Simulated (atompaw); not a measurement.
# Ge: generating and testing a PAW (atompaw) potential

Aim: build the potential from the settings below, then test how well it stands in for the atom: scattering, ghost states and the plane-wave cutoff that it needs.

The numbers are computed with atompaw 4.2.0.5 (PBE, scalar-relativistic, spin-unpolarised reference atom).

**1. The design**

Typed settings, in words:

```json
{"element": "germanium (Ge, Z = 32)", "type": "PAW", "frozen core": "[Ar]", "valence charge": "14", "reference configuration": "3d10 4s2 4p2", "partial waves": "4s (bound): rc 1.85 bohr; 4s channel at -0.3 Ry: rc 1.85 bohr; 4p (bound): rc 1.60 bohr; 4p channel at 0.2 Ry: rc 1.60 bohr; 3d (bound): rc 1.10 bohr; 3d channel at 1.25 Ry: rc 1.10 bohr", "local potential": "troulliermartins scheme with l = 3 at 0 Ry, radius 1.30 bohr", "core correction": "smooth core density matched at 1.65 bohr", "augmentation charge": "sinc compensation charge, radius 1.85 bohr; PAW radius 1.85 bohr; waves and projectors: custom polynom gramschmidtortho"}
```

**2. Generating the potential**

Ge.input

```
Ge 32
GGA-PBE scalarrelativistic loggrid 1500 logderivrange -4 5 226
4 4 3 0 0 0
4 1 2
0 0 0
c
c
c
v
c
c
v
v
2
1.85 1.85 1.30 1.65
y
-0.3
n
y
0.2
n
y
1.25
n
custom polynom gramschmidtortho sinc
3 0 troulliermartins
1.85
1.85
1.60
1.60
1.10
1.10
PWSCFOUT
UPFDX 0.0125d0 UPFXMIN -7.d0 UPFZMESH 32.d0
END
```

Command:

```bash
atompaw < Ge.input > Ge.log
```

The output, the file Ge (summary file):

```text
 Completed calculations for Ge (AE)

 Exchange-correlation type: GGA, Perdew-Burke-Ernzerhof

 Radial integration grid is logarithmic 
 r0 =   2.6318935E-04 h =   8.4220592E-03   n =      1500 rmax =   8.0000000E+01

 Scalar relativistic calculation

 AEatom converged in  45 iterations
   nz     =  32.00
   delta  =       7.277161773879E-17

 All Electron Orbital energies:         
  n  l      occupancy      energy
  1  0      2.0000000E+00 -8.0563144E+02
  2  0      2.0000000E+00 -1.0082498E+02
  3  0      2.0000000E+00 -1.2383854E+01
  4  0      2.0000000E+00 -8.6224754E-01
  2  1      6.0000000E+00 -8.8103621E+01
  3  1      6.0000000E+00 -8.4979466E+00
  4  1      2.0000000E+00 -2.8630833E-01
  3  2      1.0000000E+01 -2.1543072E+00

 Total energy
   Total                    :    -4197.66637632372294

 ---
 Completed calculations for Ge (SC)

 Exchange-correlation type: GGA, Perdew-Burke-Ernzerhof

 Radial integration grid is logarithmic 
 r0 =   2.6318935E-04 h =   8.4220592E-03   n =      1500 rmax =   8.0000000E+01

 Scalar relativistic calculation

 SCatom converged in   3 iterations
   nz     =  32.00
   delta  =       1.432108483778E-17

 Valence Electron Orbital energies:         
  n  l      occupancy      energy
   4  0      2.0000000E+00 -8.6224754E-01
   4  1      2.0000000E+00 -2.8630833E-01
   3  2      1.0000000E+01 -2.1543072E+00

 Total energy
   Total                    :    -4197.66637632101083
   Valence                  :     -315.20932603732518

 PAW parameters: 
       lmax =            2
         rc =    1.8537812945206433     
        irc =         1053
   rc_shape =    1.8537812945206433     
    rc_vloc =    1.3014001959738069     
    rc_core =    1.6615057991121418     
   Vloc: Norm-conserving Troullier-Martins with l= 3;e=   0.0000E+00
   Projector type: polynomial pseudization + Gram-Schmidt ortho.
   Sinc^2 compensation charge shape zeroed at rc

 Number of basis functions     6
 No.   n  nodes  l      Energy         Cp coeff         Occ
  1    4    3    0   -0.8622475E+00  0.1000000E+01  0.2000000E+01
  2  999    4    0   -0.3000000E+00  0.8145108E-03  0.0000000E+00
  3    4    2    1   -0.2863083E+00  0.1000000E+01  0.2000000E+01
  4  999    3    1    0.2000000E+00  0.9818498E-03  0.0000000E+00
  5    3    0    2   -0.2154307E+01  0.1000000E+01  0.1000000E+02
  6  999    1    2    0.1250000E+01  0.2800599E-01  0.0000000E+00

 Eigenvalues of overlap operator (in the basis of projectors):
    1        5.91105452E-01
    2        1.65615093E+00
    3        1.84424808E+00
    4        1.51146557E+01
    5        1.59371014E+01
    6        8.76643660E+01

 Orbital leakage outside PAW augmentation regions
   orb  is_core?  %out_of_sphere
   1 0    T           0.00
   2 0    T           0.00
   3 0    T           0.03
   4 0    F          58.02
   2 1    T           0.00
   3 1    T           0.11
   4 1    F          80.40
   3 2    F           1.74

 Summary of PAW energies
   Total valence energy     :   -315.20933769612691
   Smooth energy            :     38.54400208500422
   One center               :   -353.75333978113116
   Smooth kinetic           :     74.24463300620813
   Vloc energy              :    -31.86077839118500
   Smooth exch-corr         :    -10.80356370525862
   One-center xc            :   -148.19015823677563
```

It took 5.4 s on 1 thread of Intel Xeon 6975P-C, shared host.

Partial waves on a coarse radial grid (AE all-electron, PS pseudo):

```
r (bohr)    4p AE   4p PS
   0.071   0.1231  0.0002
   0.142   0.1300  0.0008
   0.213   0.0216  0.0022
   0.285  -0.1050  0.0048
   0.356  -0.1959  0.0092
   0.427  -0.2406  0.0162
   0.498  -0.2437  0.0263
   0.569  -0.2157  0.0401
   0.640  -0.1668  0.0583
   0.712  -0.1045  0.0815
   0.783  -0.0369  0.1090
   0.854   0.0325  0.1410
   0.925   0.1008  0.1771
   0.996   0.1661  0.2164
   1.067   0.2272  0.2581
   1.138   0.2836  0.3008
   1.210   0.3356  0.3441
   1.281   0.3818  0.3853
   1.352   0.4230  0.4241
   1.423   0.4594  0.4596
   1.494   0.4912  0.4912
   1.565   0.5188  0.5188
   1.637   0.5428  0.5428
   1.708   0.5626  0.5626
   1.779   0.5791  0.5791
   1.850   0.5923  0.5923
```

**3. Does it scatter like the atom?**

Taken from the files of the generation run. The phase is arctan(r·u′/u) with u = r·R, unwrapped, with energies in Ry. A pole is an energy at which the radial function vanishes at the test radius. The pseudo phase is shifted by a multiple of π to meet the all-electron one at the reference energy. Levels narrower than the energy grid can be missing from the poles. The last column is the largest difference on the grid between −1 and +1 Ry.

| channel | radius (bohr) | reference (Ry) | poles AE | poles PS | window around the reference with phases within 0.05 rad (Ry) | largest difference near zero (rad) |
| --- | --- | --- | --- | --- | --- | --- |
| s | 1.85 | -0.86 | 3.09 | 3.08 | the whole range | 0.000 |
| p | 1.85 | -0.29 | 4.76 | 4.77 | the whole range | 0.000 |
| d | 1.85 | -2.15 | -1.99 | -1.99 | the whole range | 0.000 |

Phases (rad) along the scan:

```
E (Ry)    d AE    d PS    s AE    s PS
 -4.00   1.288   1.288   1.200   1.200
 -3.52   1.258   1.259   1.155   1.155
 -3.04   1.204   1.204   1.092   1.092
 -2.56   1.019   1.019   0.999   0.999
 -2.08  -1.439  -1.439   0.849   0.849
 -1.60  -1.759  -1.759   0.584   0.584
 -1.12  -1.838  -1.838   0.109   0.109
 -0.64  -1.893  -1.893  -0.500  -0.500
 -0.16  -1.949  -1.949  -0.934  -0.934
  0.32  -2.016  -2.016  -1.174  -1.174
  0.80  -2.107  -2.107  -1.312  -1.312
  1.28  -2.242  -2.242  -1.401  -1.401
  1.76  -2.463  -2.463  -1.463  -1.463
  2.24  -2.840  -2.839  -1.510  -1.510
  2.72  -3.381  -3.378  -1.547  -1.547
  3.20  -3.863  -3.860  -1.578  -1.578
  3.68  -4.162  -4.159  -1.605  -1.606
  4.16  -4.338  -4.335  -1.630  -1.631
  4.64  -4.449  -4.445  -1.654  -1.656
```

**4. Plane-wave convergence, by spherical Bessel functions**

This step uses the generator's waves and projectors in a separate script. Basis: spherical Bessel functions vanishing at 20 bohr, q² up to the cutoff; potential fixed at the reference.

All-electron valence levels (Ry): 4s -0.8622, 4p -0.2863, 3d -2.1543. The lowest levels of each channel (Ry) by cutoff; the last column sums, over occupied levels, occupation times the distance from the level at 400 Ry. A positive value at high cutoff is not a bound level.

```
cutoff (Ry)      s #1     s #2     p #1     p #2     d #1    f #1  Σ f·Δε (mRy)
          8   -0.8635  -0.0334  -0.3053   0.0224   0.0522  0.1080       22105.2
         15   -1.6582  -0.8580  -0.3118   0.0217   0.0509  0.1080       22111.0
         25  -31.0490  -0.8621  -5.0338  -0.2856   0.0005  0.1080       21550.1
         40  -39.7382  -0.8622  -7.3256  -0.2862  -1.5534  0.1080        6009.1
         55  -39.8987  -0.8622  -7.6380  -0.2863  -2.0633  0.1080         910.5
         70  -40.0060  -0.8622  -7.6810  -0.2863  -2.1433  0.1080         110.4
        100  -40.1838  -0.8622  -7.6851  -0.2863  -2.1502  0.1080          41.5
        140  -40.1993  -0.8622  -7.6857  -0.2863  -2.1538  0.1080           4.6
        200  -40.1993  -0.8622  -7.6859  -0.2863  -2.1542  0.1080           1.4
        230  -40.1994  -0.8622  -7.6859  -0.2863  -2.1543  0.1080           0.4
        300  -40.1994  -0.8622  -7.6859  -0.2863  -2.1543  0.1080           0.2
        400  -40.1994  -0.8622  -7.6859  -0.2863  -2.1543  0.1080           0.0
```

The sum stays within 10 mRy from 140 Ry and within 1 mRy from 230 Ry. The sum leaves out empty levels, which can need more. Ghost test: ghost states, bound below the all-electron valence or empty levels of the same l: s at -546.9 eV, p at -104.6 eV.

**5. What came out**

| quantity | value |
| --- | --- |
| cutoffs for 10 and 1 mRy, occupied levels | 140 Ry and 230 Ry |
| bound ghosts | s at -546.94 eV, p at -104.57 eV |
| largest phase difference near zero energy, channels read | 0.000 rad |
| lowest eigenvalue of the overlap (Bessel basis) | 0.059 (s) |
| share of valence orbitals outside the PAW sphere | 4s 58 %, 4p 80 %, 3d 2 % |
| UPF file | written |

**Reading.** A bound ghost (s, p) makes it unfit for use: electrons can fall into a state that the atom doesn't have. The potential is very hard: the looser tolerance needs 140 Ry. The slowest occupied level is 3d: taken alone it needs 140 Ry to come within 1 mRy, against 25 Ry for 4p. Near zero energy the phases of the channels with partial waves agree within 0.001 rad.
